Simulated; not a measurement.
# An O vacancy in anatase TiO2, 107 atoms, charge +2, part 3 of 4

PAW. Earlier steps stand in the parts before.

### 4 Nudged elastic band for the jump

File in.yaml:

```yaml
crystal:
  lattice:
    - [11.311282, 0.000005, -0.000027]
    - [0.000005, 11.311282, -0.000027]
    - [-0.000023, -0.000023, 9.548388]
  atoms:
    - { symbol: Ti, position: [0.000074, 0.999998, 0.999351] }
    - { symbol: Ti, position: [0.000250, 0.330196, 0.998683] }
    - { symbol: Ti, position: [0.000229, 0.669799, 0.998652] }
    - { symbol: Ti, position: [0.333718, 0.000003, 0.996044] }
    # ... 9 atom lines left out here ...
    - { symbol: Ti, position: [0.323953, 0.500036, 0.227330] }
    # ... 14 atom lines left out here ...
    - { symbol: Ti, position: [0.143885, 0.499993, 0.512454] }
    # ... 2 atom lines left out here ...
    - { symbol: Ti, position: [0.519804, 0.500007, 0.508614] }
    # ... 40 atom lines left out here ...
    - { symbol: O, position: [0.175224, 0.500016, 0.312682] }
    # ... 2 atom lines left out here ...
    - { symbol: O, position: [0.457220, 0.499999, 0.332925] }
    # ... 14 atom lines left out here ...
    - { symbol: O, position: [0.177327, 0.337079, 0.541463] }
    - { symbol: O, position: [0.177207, 0.662950, 0.541432] }
    # ... 1 atom line left out here ...
    - { symbol: O, position: [0.495696, 0.335072, 0.543833] }
    - { symbol: O, position: [0.495655, 0.664955, 0.543879] }
    # ... 12 atom lines left out here ...
  symmetry: { detect: false }
kpoints:
  mp_grid: { grid: [1, 1, 1], shift: [0.25, 0.25, 0.25] }
hamiltonian:
  xc: pbesol
total_charge: 2
scf:
  occupations: { method: fermi_dirac, width: 0.01 }
neb:
  images: 5
  f_tol: 0.06
  max_iterations: 90
  relax_end_points: true
  final_atoms:
    - { symbol: Ti, position: [0.000074, 0.999998, 0.999351] }
    - { symbol: Ti, position: [0.000250, 0.330196, 0.998683] }
    - { symbol: Ti, position: [0.000229, 0.669799, 0.998652] }
    - { symbol: Ti, position: [0.333718, 0.000003, 0.996044] }
    # ... 9 atom lines left out here ...
    - { symbol: Ti, position: [0.323953, 0.500036, 0.227330] }
    # ... 14 atom lines left out here ...
    - { symbol: Ti, position: [0.143885, 0.499993, 0.512454] }
    # ... 2 atom lines left out here ...
    - { symbol: Ti, position: [0.519804, 0.500007, 0.508614] }
    # ... 40 atom lines left out here ...
    - { symbol: O, position: [0.175224, 0.500016, 0.312682] }
    # ... 2 atom lines left out here ...
    - { symbol: O, position: [0.333330, 0.500000, 0.457570] }
    # ... 14 atom lines left out here ...
    - { symbol: O, position: [0.177327, 0.337079, 0.541463] }
    - { symbol: O, position: [0.177207, 0.662950, 0.541432] }
    # ... 1 atom line left out here ...
    - { symbol: O, position: [0.495696, 0.335072, 0.543833] }
    - { symbol: O, position: [0.495655, 0.664955, 0.543879] }
    # ... 12 atom lines left out here ...
```

Started as:

```
dft run in.yaml --threads 4 --pin off --max-ram 42750MiB --runs-dir r --events-out ev --progress --plain --backend cuda --devices 0, --max-vram 37GiB
```

The program printed:

```text
Pseudopotentials: kind: paw
Functional definition: PBEsol
  exchange = pbesol_x
  correlation = pbesol_c
parallel-image band execution: 3 concurrent image workers
NEB image 0
Crystal: 107 atoms, lattice volume = 1221.669 Å³
Basis set: ecut = 420 eV, 23803 PW (Γ), exchange–correlation on 160×160×128 points (8 copies of the dense FFT grid, shifted against one another)
Bands: 535, of which v1, the nominal top of the filled ones, is band 428 counted from 1 (427 counted from 0)
Symmetry: 1 space group operations
k-points: 1
Non-local potential: Ti, projectors of the file, l = 0: 3, l = 1: 2, l = 2: 3, l = 3: 1
Non-local potential: O, projectors of the file, l = 0: 2, l = 1: 2, l = 2: 1
PAW form: soft (Blöchl's): semilocal exchange-correlation on the pseudo side does not see the compensation charge
PAW frozen core: Ti, regenerated for the run's functional, and the local potential with it (the file was generated under x = pbe(κ = 0.804, μ = 0.2195149727645171), c = pbe(β = 0.06672455060314922))
PAW frozen core: O, regenerated for the run's functional, and the local potential with it (the file was generated under x = pbe(κ = 0.804, μ = 0.2195149727645171), c = pbe(β = 0.06672455060314922))
PAW one-centre angular grid: Ti, 590 points (default); XC on 64 Gauss nodes
PAW one-centre angular grid: O, 110 points (default); XC on 64 Gauss nodes
Initial density: superposition of atomic densities (neutral atoms scaled as one to the charged cell's electrons: chi_scale 0, normalization atom), corrected by the library's trained network
Initial wavefunctions: pseudopotential atomic-orbital guess
Functional: x = pbesol(κ = 0.804, μ = 0.12345679012345678), c = pbesol(β = 0.046)
SCF iter   1: F=—  HF=-129052.167605 eV  |F-HF|=—  |Δ(HF+E_count)|=         —  Δρ=1.53e-2  dr2=2.57e0  ethr=1.77e-3  ⟨swp⟩=5.0  Hψ=1941  notcnv=0  defer=74
preconditioner: auto → Resta (q_TF=auto, 2.571 Å⁻¹)  ε∞=8.0  [insulator: Δε(μ)=2.417 eV  Ē_g=9.571 eV  σ=0.010 eV  W_gap=1.00  n_scr=346 (ndim 8)  ℏωp=25.3 eV  f_vac=0.105  D(μ)=0.00/eV (n_scr^D=0)  ε∞_Penn≈8.0]
SCF iter   2: F=—  HF=-129051.793954 eV  |F-HF|=—  |Δ(HF+E_count)|=   3.74e-1  Δρ=7.43e-3  dr2=5.62e-1  ethr=3.00e-4  ⟨swp⟩=2.0  Hψ=893  notcnv=0  defer=101
SCF iter   3: F=—  HF=-129051.703338 eV  |F-HF|=—  |Δ(HF+E_count)|=   9.06e-2  Δρ=1.96e-3  dr2=3.01e-2  ethr=6.57e-5  ⟨swp⟩=2.0  Hψ=653  notcnv=0  defer=101
SCF iter   4: F=—  HF=-129051.711946 eV  |F-HF|=—  |Δ(HF+E_count)|=   8.61e-3  Δρ=4.06e-4  dr2=2.51e-3  ethr=3.51e-6  ⟨swp⟩=5.0  Hψ=839  notcnv=0  defer=101
SCF iter   5: F=—  HF=-129051.704020 eV  |F-HF|=—  |Δ(HF+E_count)|=   7.93e-3  Δρ=3.38e-4  dr2=1.44e-3  ethr=2.93e-7  ⟨swp⟩=2.0  Hψ=866  notcnv=0  defer=101
SCF iter   6: F=—  HF=-129051.703860 eV  |F-HF|=—  |Δ(HF+E_count)|=   1.60e-4  Δρ=1.03e-4  dr2=1.73e-4  ethr=1.68e-7  ⟨swp⟩=2.0  Hψ=866  notcnv=0  defer=101
SCF iter   7: F=—  HF=-129051.703924 eV  |F-HF|=—  |Δ(HF+E_count)|=   6.39e-5  Δρ=6.13e-5  dr2=6.02e-5  ethr=2.02e-8  ⟨swp⟩=2.0  Hψ=860  notcnv=0  defer=101
SCF iter   8: F=—  HF=-129051.711760 eV  |F-HF|=—  |Δ(HF+E_count)|=   7.84e-3  Δρ=2.79e-5  dr2=1.02e-5  ethr=7.04e-9  ⟨swp⟩=2.0  Hψ=963  notcnv=0  defer=101
SCF iter   9: F=—  HF=-129051.711761 eV  |F-HF|=—  |Δ(HF+E_count)|=   1.22e-6  Δρ=1.28e-5  dr2=2.48e-6  ethr=1.20e-9  ⟨swp⟩=2.0  Hψ=706  notcnv=0  defer=101
SCF iter  10: F=—  HF=-129051.711763 eV  |F-HF|=—  |Δ(HF+E_count)|=   1.41e-6  Δρ=7.96e-6  dr2=1.03e-6  ethr=2.89e-10  ⟨swp⟩=2.0  Hψ=721  notcnv=0  defer=101
SCF iter  11: F=—  HF=-129051.711763 eV  |F-HF|=—  |Δ(HF+E_count)|=   3.89e-7  Δρ=7.69e-6  dr2=7.28e-7  ethr=1.20e-10  ⟨swp⟩=2.0  Hψ=716  notcnv=0  defer=101
SCF iter  12: F=-129051.711763 eV  HF=-129051.711763 eV  |F-HF|=3.03e-8  |Δ(HF+E_count)|=   6.01e-8  Δρ=2.52e-6  dr2=9.61e-8  ethr=1.17e-11  ⟨swp⟩=3.0  Hψ=1620  notcnv=0
SCF 1 converged in 12 iterations: F = -129051.711763 eV  dr2 = 9.61e-8
NSCF: frozen V_eff on 1 k-points
NEB image 6
SCF iter   1: F=—  HF=-129049.013294 eV  |F-HF|=—  |Δ(HF+E_count)|=         —  Δρ=1.53e-2  dr2=2.80e0  ethr=1.77e-3  ⟨swp⟩=5.0  Hψ=1928  notcnv=0  defer=79
preconditioner: auto → Resta (q_TF=auto, 2.571 Å⁻¹)  ε∞=8.1  [insulator: Δε(μ)=1.074 eV  Ē_g=9.516 eV  σ=0.010 eV  W_gap=1.00  n_scr=346 (ndim 8)  ℏωp=25.3 eV  f_vac=0.102  D(μ)=0.00/eV (n_scr^D=0)  ε∞_Penn≈8.1]
SCF iter   2: F=—  HF=-129048.619059 eV  |F-HF|=—  |Δ(HF+E_count)|=   3.94e-1  Δρ=7.65e-3  dr2=7.23e-1  ethr=3.27e-4  ⟨swp⟩=2.0  Hψ=834  notcnv=0  defer=103
SCF iter   3: F=—  HF=-129048.518438 eV  |F-HF|=—  |Δ(HF+E_count)|=   1.01e-1  Δρ=2.36e-3  dr2=1.06e-1  ethr=8.44e-5  ⟨swp⟩=3.0  Hψ=651  notcnv=0  defer=103
SCF iter   4: F=—  HF=-129048.521341 eV  |F-HF|=—  |Δ(HF+E_count)|=   2.90e-3  Δρ=2.19e-3  dr2=8.95e-2  ethr=1.23e-5  ⟨swp⟩=4.0  Hψ=865  notcnv=0  defer=103
SCF iter   5: F=—  HF=-129048.503161 eV  |F-HF|=—  |Δ(HF+E_count)|=   1.82e-2  Δρ=6.08e-4  dr2=1.03e-2  ethr=1.05e-5  ⟨swp⟩=2.0  Hψ=834  notcnv=0  defer=103
SCF iter   6: F=—  HF=-129048.507433 eV  |F-HF|=—  |Δ(HF+E_count)|=   4.27e-3  Δρ=3.30e-4  dr2=1.93e-3  ethr=1.21e-6  ⟨swp⟩=2.0  Hψ=827  notcnv=0  defer=103
NSCF: frozen V_eff on 1 k-points
NEB end point (image 0): max|allowed force component| = 5.349e-3 eV/Å (the criterion of neb.relax_end_points is 1.200e-2)
NEB end point (image 6): max|allowed force component| = 5.335e0 eV/Å (the criterion of neb.relax_end_points is 1.200e-2)
NEB image 0, for its relaxation
Initial density: handed on by an earlier stage of this run
Initial wavefunctions: those handed on with the density
[... from here the SCF cycle lines were not kept, up to the last twenty ...]
preconditioner: auto → Resta (q_TF=auto, 2.571 Å⁻¹)  ε∞=7.8  [insulator: Δε(μ)=2.596 eV  Ē_g=9.704 eV  σ=0.010 eV  W_gap=1.00  n_scr=346 (ndim 8)  ℏωp=25.3 eV  f_vac=0.103  D(μ)=0.00/eV (n_scr^D=0)  ε∞_Penn≈7.8]
NEB image 0
NSCF: frozen V_eff on 1 k-points
NEB end point (image 0): relaxed in 3 SCF iterations, 0.000000 eV lower, largest move of an atom 0.000 Å; not tested for a saddle point
NEB image 6, for its relaxation
preconditioner: auto → Resta (q_TF=auto, 2.571 Å⁻¹)  ε∞=7.9  [insulator: Δε(μ)=1.112 eV  Ē_g=9.643 eV  σ=0.010 eV  W_gap=1.00  n_scr=346 (ndim 8)  ℏωp=25.3 eV  f_vac=0.101  D(μ)=0.00/eV (n_scr^D=0)  ε∞_Penn≈7.9]
NEB image 6, for its relaxation
preconditioner: auto → Resta (q_TF=auto, 2.571 Å⁻¹)  ε∞=7.8  [insulator: Δε(μ)=2.426 eV  Ē_g=9.679 eV  σ=0.010 eV  W_gap=1.00  n_scr=346 (ndim 8)  ℏωp=25.3 eV  f_vac=0.102  D(μ)=0.00/eV (n_scr^D=0)  ε∞_Penn≈7.8]
NEB image 6, for its relaxation
preconditioner: auto → Resta (q_TF=auto, 2.571 Å⁻¹)  ε∞=7.8  [insulator: Δε(μ)=2.585 eV  Ē_g=9.688 eV  σ=0.010 eV  W_gap=1.00  n_scr=346 (ndim 8)  ℏωp=25.3 eV  f_vac=0.103  D(μ)=0.00/eV (n_scr^D=0)  ε∞_Penn≈7.8]
NEB image 6, for its relaxation
preconditioner: auto → Resta (q_TF=auto, 2.571 Å⁻¹)  ε∞=7.8  [insulator: Δε(μ)=2.584 eV  Ē_g=9.703 eV  σ=0.010 eV  W_gap=1.00  n_scr=346 (ndim 8)  ℏωp=25.3 eV  f_vac=0.103  D(μ)=0.00/eV (n_scr^D=0)  ε∞_Penn≈7.8]
NEB image 6, for its relaxation
preconditioner: auto → Resta (q_TF=auto, 2.571 Å⁻¹)  ε∞=7.8  [insulator: Δε(μ)=2.593 eV  Ē_g=9.701 eV  σ=0.010 eV  W_gap=1.00  n_scr=346 (ndim 8)  ℏωp=25.3 eV  f_vac=0.103  D(μ)=0.00/eV (n_scr^D=0)  ε∞_Penn≈7.8]
NEB image 6, for its relaxation
preconditioner: auto → Resta (q_TF=auto, 2.571 Å⁻¹)  ε∞=7.8  [insulator: Δε(μ)=2.593 eV  Ē_g=9.702 eV  σ=0.010 eV  W_gap=1.00  n_scr=346 (ndim 8)  ℏωp=25.3 eV  f_vac=0.103  D(μ)=0.00/eV (n_scr^D=0)  ε∞_Penn≈7.8]
NEB image 6, for its relaxation
preconditioner: auto → Resta (q_TF=auto, 2.571 Å⁻¹)  ε∞=7.8  [insulator: Δε(μ)=2.594 eV  Ē_g=9.704 eV  σ=0.010 eV  W_gap=1.00  n_scr=346 (ndim 8)  ℏωp=25.3 eV  f_vac=0.103  D(μ)=0.00/eV (n_scr^D=0)  ε∞_Penn≈7.8]
NEB image 6
NSCF: frozen V_eff on 1 k-points
NEB end point (image 6): relaxed in 66 SCF iterations, 3.200524 eV lower, largest move of an atom 0.608 Å; not tested for a saddle point
NEB image 1
preconditioner: auto → Resta (q_TF=auto, 2.571 Å⁻¹)  ε∞=8.0  [insulator: Δε(μ)=2.421 eV  Ē_g=9.578 eV  σ=0.010 eV  W_gap=1.00  n_scr=346 (ndim 8)  ℏωp=25.3 eV  f_vac=0.105  D(μ)=0.00/eV (n_scr^D=0)  ε∞_Penn≈8.0]
NEB image 2
preconditioner: auto → Resta (q_TF=auto, 2.571 Å⁻¹)  ε∞=8.0  [insulator: Δε(μ)=2.422 eV  Ē_g=9.583 eV  σ=0.010 eV  W_gap=1.00  n_scr=346 (ndim 8)  ℏωp=25.3 eV  f_vac=0.105  D(μ)=0.00/eV (n_scr^D=0)  ε∞_Penn≈8.0]
NEB image 3
preconditioner: auto → Resta (q_TF=auto, 2.571 Å⁻¹)  ε∞=8.0  [insulator: Δε(μ)=2.422 eV  Ē_g=9.584 eV  σ=0.010 eV  W_gap=1.00  n_scr=346 (ndim 8)  ℏωp=25.3 eV  f_vac=0.106  D(μ)=0.00/eV (n_scr^D=0)  ε∞_Penn≈8.0]
NEB image 4
preconditioner: auto → Resta (q_TF=auto, 2.571 Å⁻¹)  ε∞=8.0  [insulator: Δε(μ)=2.421 eV  Ē_g=9.582 eV  σ=0.010 eV  W_gap=1.00  n_scr=346 (ndim 8)  ℏωp=25.3 eV  f_vac=0.106  D(μ)=0.00/eV (n_scr^D=0)  ε∞_Penn≈8.0]
NEB image 5
preconditioner: auto → Resta (q_TF=auto, 2.571 Å⁻¹)  ε∞=8.0  [insulator: Δε(μ)=2.420 eV  Ē_g=9.577 eV  σ=0.010 eV  W_gap=1.00  n_scr=346 (ndim 8)  ℏωp=25.3 eV  f_vac=0.105  D(μ)=0.00/eV (n_scr^D=0)  ε∞_Penn≈8.0]
NEB iter   1: max|band force component| = 1.269e0 eV/Å  barrier→ = 0.1401 eV  barrier← = 0.1400 eV  Δτ_max = 0.0291 Å  (92 SCF iters)
[... 9 lines left out ...]
NEB iter   2: max|band force component| = 4.520e-1 eV/Å  barrier→ = 0.0473 eV  barrier← = 0.0472 eV  CI = image 3  Δτ_max = 0.0184 Å  (48 SCF iters)
[... 9 lines left out ...]
NEB iter   3: max|band force component| = 4.680e-2 eV/Å  barrier→ = 0.0271 eV  barrier← = 0.0270 eV  CI = image 3  Δτ_max = 0.0083 Å  (43 SCF iters)
[... 2 lines left out ...]
NEB iter   4: max|band force component| = 4.752e-2 eV/Å  barrier→ = 0.0249 eV  barrier← = 0.0248 eV  CI = image 3  Δτ_max = 0.0120 Å  (8 SCF iters)
[... 95 lines left out ...]
NEB iter   5: max|band force component| = 4.920e-2 eV/Å  barrier→ = 0.0237 eV  barrier← = 0.0236 eV  CI = image 3  Δτ_max = 0.0000 Å  (409 SCF iters)
SCF converged after 8 iterations
Free energy (F): -129051.688026 eV
Harris-Foulkes:  -129051.688026 eV  (|F-HF|=8.27e-9)
Internal energy: -129051.688026 eV  (E = F + TS)
E sigma→0 (E₀):  -129051.688026 eV
Fermi energy:    8.369101 eV
--- Per-component energies (eV) ---
  E_band       = -8278.913461
  E_kinetic    = 22217.217235
  E_local      = -64780.042441  (includes V_loc(G=0)·N_el)
  E_nonlocal   = 3555.078949
  E_hartree    = 25144.043191
  E_xc         = -8675.963638
  E_vxc        = -11041.676996  (∫ρ·V_xc dr)
  E_paw        = -47528.735469  (= ΣΔE_a)
  E_vpaw       = -8517.753447  (= ΣTr[D̂ρ^β])
  E_aug_tail   = 0.177135  (compensation charges beyond the density's cutoff)
  E_ewald      = -58990.986265
  E_core_change = 7.523277  (= ΣΔE_core)
  E_smearing   = -0.000000  (= −TS)
  E_closure    = -0.000000  (closes the sum)
  E_deformation_potential = 34.591050  (in the stress; not in F)
  Σ components = -129051.688026   (vs F -129051.688026, Δ=0.00e0)
--- Forces (eV/Å), atoms counted from 1 ---
  atom   1  Ti    -0.00181925    -0.00005191     0.00228430
  atom   2  Ti    -0.01213959    -0.00222150    -0.00029985
[... 11 atoms left out ...]
  atom  14  Ti     0.01729010     0.00001313     0.01940601
[... 2 atoms left out ...]
  atom  17  Ti    -0.00918055     0.00013677     0.01162311
[... 11 atoms left out ...]
  atom  29  Ti     0.00971450    -0.00005623    -0.01144797
[... 2 atoms left out ...]
  atom  32  Ti    -0.01712312     0.00010253    -0.01965111
[... 14 atoms left out ...]
  atom  47  O     -0.02465509     0.00002996    -0.00551822
[... 18 atoms left out ...]
  atom  66  O      0.01335732    -0.00005225     0.00516660
[... 6 atoms left out ...]
  atom  73  O      0.00726823     0.00002053    -0.00362889
[... 2 atoms left out ...]
  atom  76  O     -0.00102941    -0.00002828     0.00122098
[... 2 atoms left out ...]
  atom  79  O      0.02492008     0.00000839     0.00592811
[... 4 atoms left out ...]
  atom  84  O     -0.01323810     0.00005026    -0.00515828
[... 6 atoms left out ...]
  atom  91  O     -0.00105629     0.00104415    -0.00124666
  atom  92  O     -0.00103260    -0.00033051    -0.00136341
[... 1 atom left out ...]
  atom  94  O      0.00053013     0.00211596    -0.00495151
  atom  95  O      0.00054091    -0.00217190    -0.00497169
[... 12 atoms left out ...]
  max |Σ_I F_I| component: 6.24e-6 eV/Å
--- Band table (eV) ---
  k-point 0: bands = [... 416 lower levels ..., "6.7747", "6.7977", "6.8068", "6.8415", "6.8515", "6.8866", "6.9014", "6.9250", "6.9368", "6.9525", "7.0370", "7.0674", "9.6703", "9.7789", "9.9800", "10.0635", "10.1054", "10.1251", "10.1795", "10.1822", "10.2286", "10.2420", "10.2518", "10.2722", ... 95 higher levels ...]
--- NEB band (7 images, 5 band iterations, 600 SCF iterations, 69 more in tests of the images' electronic states and relaxations of end points) ---
  forward barrier  = 0.023737 eV
  backward barrier = 0.023625 eV
  lagrangian_above_aufbau_ev (what the smearing adds, to first order; not taken off the barriers): saddle image -0.000000 eV, end points -0.000000 and -0.000000 eV
  climbing image's point = a first-order saddle point (lowest curvatures found: -0.25 and 0.86 eV/Å²)
  energies are F+E_penalty+E_count in eV, relative to image 0
  image     s (Å)  Δ vs image 0  max|band force component| (eV/Å)
      0    0.0000      0.000000                                 —
      1    0.2273      0.007143                          3.485e-2
      2    0.4548      0.020749                          4.475e-2
  *   3    0.6910      0.023737                          2.491e-2
      4    0.9313      0.019940                          4.920e-2
      5    1.1597      0.006335                          3.769e-2
      6    1.3880      0.000112                                 —
  saddle-point geometry (image 3):
  cell:  # Å, volume = 1221.6695 Å³
    - [11.311282, 5.0e-6, -2.7e-5]
    - [5.0e-6, 11.311282, -2.7e-5]
    - [-2.3e-5, -2.3e-5, 9.548388]
  atoms:
    - { symbol: Ti, position: [0.00015836975011717394, 1.0000102988743793, 0.9992268082495203] }
    - { symbol: Ti, position: [0.00017240222951653565, 0.3295806947777538, 0.997960193751619] }
[... 11 atoms left out ...]
    - { symbol: Ti, position: [0.3151073245903385, 0.5000186161031971, 0.23164483683507903] }
[... 14 atoms left out ...]
    - { symbol: Ti, position: [0.1425311931171651, 0.4999926251078525, 0.5139000416850585] }
[... 2 atoms left out ...]
    - { symbol: Ti, position: [0.5183632914398792, 0.5000037608569045, 0.5179230542013563] }
[... 40 atoms left out ...]
    - { symbol: O, position: [0.16750811954969713, 0.5000001996623838, 0.30956533905530326] }
[... 2 atoms left out ...]
    - { symbol: O, position: [0.4163595159311395, 0.5000143635873945, 0.37515657159053845] }
[... 14 atoms left out ...]
    - { symbol: O, position: [0.175956994470138, 0.3370790165565282, 0.5413284761468706] }
    - { symbol: O, position: [0.17587636490660793, 0.6629419818307287, 0.5412946356271017] }
[... 1 atom left out ...]
    - { symbol: O, position: [0.5052718936944981, 0.3325767956150463, 0.5477440253043782] }
    - { symbol: O, position: [0.5052715994919595, 0.667456195072759, 0.547787064492133] }
[... 12 atoms left out; the next input holds them all, rounded ...]
```

It took 96 s on 1 × NVIDIA H100 80GB HBM3 with 4 threads of AMD EPYC 7R13, shared host; peak host memory 2.4 GiB.

Images of the final band:

```tsv
image	path (Å)	energy (eV)	O76: x	y	z (Å)
0	0.00	0.000	5.172	5.656	3.179
1	0.23	0.007	5.021	5.656	3.306
2	0.45	0.021	4.865	5.656	3.443
3	0.69	0.024	4.710	5.656	3.582
4	0.93	0.020	4.551	5.656	3.724
5	1.16	0.006	4.395	5.656	3.860
6	1.39	0.000	4.243	5.656	3.987
```

At the highest image the nearest atoms to O76 are Ti14 at 1.79 Å, Ti32 at 1.79 Å, O94 at 2.70 Å, O95 at 2.70 Å, O42 at 2.71 Å.

The barrier read from these images is 0.02 eV, at the single k point (¼, ¼, ¼) in a cell of 107 atoms.

(Part 3 of 4 ends here.)
